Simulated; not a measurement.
# Li3Rh: further runs on a relaxed guess, part 2 of 2

The task, for Li3Rh: see how the gap depends on the functional.

DFT PBE, scalar-relativistic, plane waves, PAW.

### 3 The same geometry with LDA

Contents of input.yaml:

```yaml
crystal:
  lattice:
    - [2.5654017, 0.0, 0.0]
    - [0.0, 4.3851547, 0.0]
    - [-0.7105191, 0.0, 5.082572]
  atoms:
    - { symbol: Li, position: [0.816508, 0.0, 0.776501] }
    - { symbol: Li, position: [0.0, 0.5, 0.5] }
    - { symbol: Li, position: [0.183492, 0.0, 0.223499] }
    - { symbol: Rh, position: [0.5, 0.5, 0.0] }
basis:
  ecutwfc: 420
kpoints:
  mp_grid: { grid: [18, 10, 10] }
  band_path:
    path:
      - [0.0, 0.0, 0.0]
      - [0.0, 0.5, 0.0]
      - [0.0, 0.5, 0.5]
      - [0.0, 0.0, 0.5]
      - [0.0, 0.0, 0.0]
      - [-0.5, 0.0, 0.5]
      - [-0.5, 0.5, 0.5]
      - [0.0, 0.5, 0.0]
      - [-0.5, 0.5, 0.0]
      - [-0.5, 0.0, 0.0]
      - [0.0, 0.0, 0.0]
    npoints: 14
hamiltonian:
  xc: lda
scf:
  occupations: { method: gaussian, width: 0.1 }
  n_extra_bands: 10
output:
  forces: true
  stress: true
  eigenvalues: true
  populations: true
  dos: { projected: true, de: 0.02, nscf_kmesh: { grid: [22, 12, 12] } }
  bader: true
  write_density: true
  write_potential: true
  elf: true
  volumetric_format: npy
```

Run with:

```bash
$ dft run input.yaml --threads 1 --pin off --max-ram 3072MiB --backend cpu --events-out ev --progress --plain --runs-dir out
```

Standard output:

```text
Warning: RAYON_NUM_THREADS=1 ignored (pool sized by the plan → 1); use --threads N
scf.n_extra_bands = 10 over 13 filled bands (N_el = 26.0): the run solves 23 bands
Engine: dft, aarch64-unknown-linux-gnu
Pseudopotentials: kind: paw
Pseudopotential: Li, paw, valence charge 3, recommended cutoff 420 eV (normal), Li.paw
Pseudopotential: Rh, paw, valence charge 17, recommended cutoff 420 eV (normal), Rh.paw
Functional definition: SPW92
  exchange = slater_x
  correlation = pw_c
Crystal: 4 atoms, lattice volume = 57.177 Å³
Basis set: ecut = 420 eV, 1129 PW (Γ)
Bands: 23, of which v1, the nominal top of the filled ones, is band 13 counted from 1 (12 counted from 0)
Symmetry: 4 space group operations
Space group: P2/m (ITA 10), of the structure as read, at distance tolerance 3.9e-5 Å
k-points: 552 of 1800
Non-local potential: Li, projectors of the file, l = 0: 3, l = 1: 2, l = 2: 1
Non-local potential: Rh, projectors of the file, l = 0: 3, l = 1: 2, l = 2: 2, l = 3: 1
PAW form: soft (Blöchl's): semilocal exchange-correlation on the pseudo side does not see the compensation charge
PAW frozen core: Rh, regenerated for the run's functional, and the local potential with it (the file was generated under x = pbe(κ = 0.804, μ = 0.2195149727645171), c = pbe(β = 0.06672455060314922))
PAW one-centre angular grid: Li, 110 points (default); XC on 64 Gauss nodes
PAW one-centre angular grid: Rh, 590 points (default); XC on 64 Gauss nodes
Initial density: superposition of atomic densities (neutral atoms: chi_scale 0, normalization atom), corrected by the library's trained network
Initial wavefunctions: pseudopotential atomic-orbital guess
Functional: x = slater, c = lda
SCF iter   1: F=—  HF=-6883.862567 eV  |F-HF|=—  |Δ(HF+E_count)|=         —  Δρ=6.65e-3  dr2=9.48e-3  ethr=1.77e-3  ⟨swp⟩=4.7  Hψ=49518  notcnv=0  defer=1022
preconditioner: auto → none  [metal: Δε(μ)=0.004 eV  Ē_g=9.270 eV  σ=0.100 eV  W_gap=0.02  n_scr=8 (ndim 8)  ℏωp=17.0 eV  f_vac=0.000  D(μ)=2.30/eV (n_scr^D=14)  sad-step TF]
SCF iter   2: F=—  HF=-6883.850766 eV  |F-HF|=—  |Δ(HF+E_count)|=   1.18e-2  Δρ=3.23e-3  dr2=2.48e-3  ethr=3.64e-5  ⟨swp⟩=2.1  Hψ=22436  notcnv=0  defer=1204
SCF iter   3: F=—  HF=-6883.848232 eV  |F-HF|=—  |Δ(HF+E_count)|=   2.53e-3  Δρ=3.97e-4  dr2=4.01e-5  ethr=9.54e-6  ⟨swp⟩=2.1  Hψ=14463  notcnv=0  defer=1204
SCF iter   4: F=—  HF=-6883.848233 eV  |F-HF|=—  |Δ(HF+E_count)|=   1.00e-6  Δρ=1.27e-4  dr2=7.14e-6  ethr=1.54e-7  ⟨swp⟩=2.4  Hψ=15834  notcnv=0  defer=1204
SCF iter   5: F=—  HF=-6883.848232 eV  |F-HF|=—  |Δ(HF+E_count)|=   1.32e-6  Δρ=1.89e-5  dr2=1.67e-7  ethr=2.75e-8  ⟨swp⟩=2.5  Hψ=16357  notcnv=0  defer=1204
SCF iter   6: F=-6883.848232 eV  HF=-6883.848232 eV  |F-HF|=2.70e-9  |Δ(HF+E_count)|=   2.53e-8  Δρ=5.32e-6  dr2=4.67e-9  ethr=3.85e-10  ⟨swp⟩=11.3  Hψ=69257  notcnv=0
SCF 1 converged in 6 iterations: F = -6883.848232 eV  dr2 = 4.67e-9
NSCF: frozen V_eff on 141 k-points
NSCF: frozen V_eff on 938 k-points
SCF converged after 6 iterations
Free energy (F): -6883.848232 eV
Harris-Foulkes:  -6883.848232 eV  (|F-HF|=2.70e-9)
Internal energy: -6883.836426 eV  (E = F + TS)
E sigma→0 (E₀):  -6883.842329 eV
Entropy (-TS):   -0.011806 eV (-2.951 meV/atom)
Fermi energy:    6.563729 eV
--- Per-component energies (eV) ---
  E_band       = -552.267374
  E_kinetic    = 639.821989
  E_local      = -3410.890053  (includes V_loc(G=0)·N_el)
  E_nonlocal   = 264.266219
  E_hartree    = 1291.277095
  E_xc         = -251.001398
  E_vxc        = -317.762432  (∫ρ·V_xc dr)
  E_paw        = -3520.589362  (= ΣΔE_a)
  E_vpaw       = -310.257800  (= ΣTr[D̂ρ^β])
  E_aug_tail   = 0.000812  (compensation charges beyond the density's cutoff)
  E_ewald      = -1897.344212
  E_core_change = 0.622482  (= ΣΔE_core)
  E_smearing   = -0.011806  (= −TS)
  E_closure    = -0.000000  (closes the sum)
  Σ components = -6883.848232   (vs F -6883.848232, Δ=0.00e0)
--- Forces (eV/Å), atoms counted from 1 ---
  atom   1  Li    -0.01026180     0.00000000     0.12499920
  atom   2  Li     0.00000000     0.00000000     0.00000000
  atom   3  Li     0.01026180     0.00000000    -0.12499920
  atom   4  Rh     0.00000000     0.00000000     0.00000000
  max |Σ_I F_I| component: 1.73e-18 eV/Å
--- Stress (GPa, compression-positive) ---
       -5.522972       0.000000      -0.013550
        0.000000      -3.699557       0.000000
       -0.013547       0.000000      -3.445916
  P = ⅓ Tr σ = -4.2228 GPa (-42.228 kbar)
--- Band table (eV; the first three rows and the last of 552) ---
  k-point 0: bands = ["-71.1232", "-38.9826", "-38.9773", "-38.9576", "-38.3453", "-38.2994", "-38.2559", "1.6331", "2.8852", "3.8769", "4.5851", "6.6844", "6.6928", "6.9730", "6.9739", "7.4956", "13.0085", "13.0868", "14.9046", "15.9116", "16.8713", "20.4776", "21.7477"]
  k-point 1: bands = ["-71.1232", "-38.9831", "-38.9773", "-38.9576", "-38.3440", "-38.3000", "-38.2561", "1.6564", "2.8994", "3.8766", "4.5493", "6.3568", "6.6857", "6.6927", "7.0777", "8.1801", "12.6157", "12.9910", "15.4524", "15.6971", "17.2039", "20.0292", "21.6910"]
  k-point 2: bands = ["-71.1232", "-38.9845", "-38.9773", "-38.9576", "-38.3403", "-38.3019", "-38.2564", "1.7195", "2.9454", "3.8753", "4.4642", "5.6306", "6.6842", "6.6927", "7.3662", "9.1042", "11.7942", "12.9396", "15.4013", "16.5073", "17.7596", "19.1255", "21.5348"]
  k-point 551: bands = ["-71.0540", "-39.5937", "-38.9132", "-38.8948", "-38.2836", "-38.2663", "-38.2204", "3.2033", "3.3691", "5.1492", "5.6163", "6.2298", "7.2284", "7.6615", "9.5007", "10.0957", "11.7972", "13.1366", "13.8833", "13.9061", "16.2529", "16.8952", "19.7654"]
--- Löwdin populations: 4 sites ---
  site symbol       q [e]
     0     Li      2.6442
     1     Li      2.6324
     2     Li      2.6442
     3     Rh     17.7077
  spilling = 0.014285 (of n_electrons = 26.000000)
--- Bader charges: 4 sites ---
  site symbol  charge [e]  shift [e]
     0     Li      0.7811     0.0005
     1     Li      0.7906     0.0006
     2     Li      0.7811     0.0005
     3     Rh     -2.3527     0.0017
  estimated error of the sums over rays = 2.1e-4 e
```

Run time: 1.8 min. Hardware: 1 thread of Arm Neoverse V1, shared host; peak memory 0.99 GiB.

Site by site:

```
atom  Löwdin electrons  Bader charge (e)  Bader volume (Å³)
 Li1              2.64             +0.78                4.3
 Li2              2.63             +0.79                4.4
 Li3              2.64             +0.78                4.3
 Rh4             17.71             -2.35               44.1
```

The Löwdin counts miss 0.37 of the 26 electrons, which the atomic orbitals do not span, so they are no charges.

bands.tsv at the labelled points (eV, zero at the Fermi level; the bands nearest the Fermi level):

```
point  band 9  band 10  band 11  band 12  band 13  band 14  band 15  band 16
    Γ   -3.68    -2.69    -1.98     0.12     0.13     0.41     0.41     0.93
    Z   -3.10    -2.33    -2.03    -1.65     0.09     0.12     0.27     0.56
    D   -2.92    -2.54    -1.65    -1.19    -1.18    -0.05     0.12     0.14
    B   -3.35    -2.71    -2.28    -2.18     0.12     0.13     1.93     3.39
    Γ   -3.68    -2.69    -1.98     0.12     0.13     0.41     0.41     0.93
    A   -3.18    -1.92    -1.08    -0.90     0.45     1.30     2.87     6.00
    E   -3.19    -1.42    -0.95    -0.33     0.67     1.10     2.94     3.53
    Z   -3.10    -2.33    -2.03    -1.65     0.09     0.12     0.27     0.56
   C2   -3.29    -1.42    -1.36    -0.57     0.92     2.05     2.96     3.52
   Y2   -3.19    -2.13    -1.48    -1.04     0.83     2.56     3.75     4.85
    Γ   -3.68    -2.69    -1.98     0.12     0.13     0.41     0.41     0.93
```

Counts of states by energy window (eV from the Fermi level), total and by projection:

```csv
from,to,total,Li 2s,Rh 5s,Rh 4d
-4,-3,1.80,0.32,0.19,1.24
-3,-2,3.50,0.67,0.24,2.50
-2,-1,4.55,0.39,0.28,3.71
-1,0,1.59,0.32,0.12,1.02
0,1,1.89,0.63,0.13,0.77
1,2,1.50,0.54,0.10,0.20
2,3,1.18,0.31,0.06,0.12
3,4,0.88,0.16,0.04,0.06
4,5,0.46,0.07,0.01,0.02
5,6,1.05,0.24,0.08,0.03
```

A further 15 or so states lie below the table's range.

Density in a lattice plane of the grid's cell (edges 2.57 and 5.13 Å, at 0.500 of the third edge), which holds Li and Rh.

Ten even steps from '0' (0.06 e/Å³) to '9' (14.70 e/Å³):
```
000257864100
000134432000
000011110000
000000000000
000000000000
000000000000
000000000000
000000000000
321000000002
641000000014
320000000012
000000000000
000000000000
000000000000
000000000000
000000000000
000001111000
000023443100
000146875200
001258985210
```
Columns run along the first of these edges and rows up along the second, over one cell in 12 and 20 even steps from the bottom left corner. Atoms in the plane (fractional): Li at (1.00, 0.50), Rh at (0.50, 0.00).

ELF in the same plane.

Values, 12 rows by 6 columns:
```
0.26 0.35 0.67 0.73 0.60 0.27
0.30 0.25 0.40 0.44 0.28 0.25
0.34 0.30 0.31 0.31 0.30 0.35
0.06 0.10 0.29 0.42 0.37 0.15
0.71 0.28 0.06 0.28 0.10 0.12
1.00 0.76 0.02 0.15 0.02 0.76
0.71 0.12 0.10 0.28 0.06 0.28
0.06 0.15 0.37 0.42 0.29 0.10
0.34 0.35 0.30 0.31 0.31 0.30
0.30 0.25 0.28 0.44 0.40 0.25
0.26 0.27 0.60 0.73 0.67 0.35
0.25 0.41 0.75 0.78 0.75 0.41
```
Columns run along the first of these edges and rows up along the second, over one cell in 6 and 12 even steps from the bottom left corner. Atoms in the plane (fractional): Li at (1.00, 0.50), Rh at (0.50, 0.00).

Both are smooth fields of the valence electrons: close to the nuclei they are not physical.

The highest ELF values outside the cores: 0.57 between the atoms, 1.6 Å from Li; 0.53 on the Li–Li line, 1.6 Å from Li.

### 4 Changing settings: mp_grid.grid [12, 7, 7]

Contents of input.yaml:

```yaml
crystal:
  lattice:
    - [2.5654017, 0.0, 0.0]
    - [0.0, 4.3851547, 0.0]
    - [-0.7105191, 0.0, 5.082572]
  atoms:
    - { symbol: Li, position: [0.816508, 0.0, 0.776501] }
    - { symbol: Li, position: [0.0, 0.5, 0.5] }
    - { symbol: Li, position: [0.183492, 0.0, 0.223499] }
    - { symbol: Rh, position: [0.5, 0.5, 0.0] }
basis:
  ecutwfc: 420
kpoints:
  mp_grid: { grid: [12, 7, 7] }
hamiltonian:
  xc: lda
scf:
  occupations: { method: gaussian, width: 0.1 }
output:
  forces: true
  eigenvalues: true
  stress: true
```

Run with:

```bash
$ dft run input.yaml --threads 1 --pin off --max-ram 3072MiB --backend cpu --events-out ev --progress --plain --runs-dir out
```

Standard output (excerpt; [...] marks lines left out):

```text
Warning: RAYON_NUM_THREADS=1 ignored (pool sized by the plan → 1); use --threads N
[...]
[... 4 set-up lines as earlier in the session ...]
[...]
Crystal: 4 atoms, lattice volume = 57.177 Å³
Basis set: ecut = 420 eV, 1129 PW (Γ)
Bands: 17, of which v1, the nominal top of the filled ones, is band 13 counted from 1 (12 counted from 0)
[... 2 set-up lines as earlier in the session ...]
k-points: 172 of 588
[...]
SCF iter   1: F=—  HF=-6883.873720 eV  |F-HF|=—  |Δ(HF+E_count)|=         —  Δρ=6.70e-3  dr2=9.10e-3  ethr=1.77e-3  ⟨swp⟩=3.4  Hψ=11960  notcnv=0
[...]
SCF iter   6: F=-6883.859216 eV  HF=-6883.859216 eV  |F-HF|=2.09e-9  |Δ(HF+E_count)|=   2.75e-8  Δρ=3.99e-6  dr2=6.59e-9  ethr=3.85e-10  ⟨swp⟩=4.8  Hψ=10679  notcnv=0
[...]
SCF converged after 6 iterations
Free energy (F): -6883.859216 eV
[...]
E sigma→0 (E₀):  -6883.854148 eV
Entropy (-TS):   -0.010137 eV (-2.534 meV/atom)
Fermi energy:    6.545084 eV
[...]
--- Forces (eV/Å), atoms counted from 1 ---
  atom   1  Li    -0.01034308     0.00000000     0.12663597
  atom   2  Li     0.00000000     0.00000000     0.00000000
  atom   3  Li     0.01034308     0.00000000    -0.12663597
  atom   4  Rh     0.00000000     0.00000000     0.00000000
[...]
--- Stress (GPa, compression-positive) ---
       -5.291641       0.000000      -0.072196
        0.000000      -3.852870       0.000000
       -0.072191       0.000000      -3.514811
  P = ⅓ Tr σ = -4.2198 GPa (-42.198 kbar)
--- Band table (eV; the first three rows and the last of 172) ---
  k-point 0: bands = ["-71.1326", "-38.9888", "-38.9810", "-38.9718", "-38.3461", "-38.3009", "-38.2623", "1.6464", "2.9017", "3.8675", "4.5748", "6.6828", "6.6881", "6.9713", "6.9773", "7.4911", "13.0022"]
[...]
```

Run time: 7.1 s. Hardware: 1 thread of Arm Neoverse V1, shared host; peak memory 0.39 GiB.

```
    run     ending  energy change  pressure (GPa)  gap (eV)  force (eV/Å)  cycles     time
 step 3  converged              0            -4.2      0.00          0.13       6  1.8 min
variant  converged  -2.7 meV/atom            -4.2      0.00          0.13       6    7.1 s
```

Changing the k-point mesh moves the energy by -2.7 meV/atom. The energy is not variational in the mesh, so the sign tells nothing.

### 5 Comparison of the levels of theory

```
 level  gap (eV)  pressure (GPa)  CPU time  against the first
   PBE      0.00             0.0   1.8 min                × 1
r2SCAN      0.00            -0.9   3.1 min              × 1.8
   LDA      0.00            -4.2   1.8 min                × 1
```

All at the geometry relaxed with the first.

### 6 Summary of results

The summary covers parts 1 to 2.

| quantity | value |
| --- | --- |
| gap (r2SCAN) | none (metal) |
| states at the Fermi level (r2SCAN) | 2.57 per eV per cell |
| Bader charges (r2SCAN) | Li +0.83, Rh -2.49 e |
| gap (LDA) | none (metal) |
| states at the Fermi level (LDA) | 2.77 per eV per cell |
| Bader charges (LDA) | Li +0.78 to +0.79, Rh -2.35 e |

In words: All levels find a metal. At this fixed cell LDA gives -4.2 GPa, so it would relax to a smaller volume.
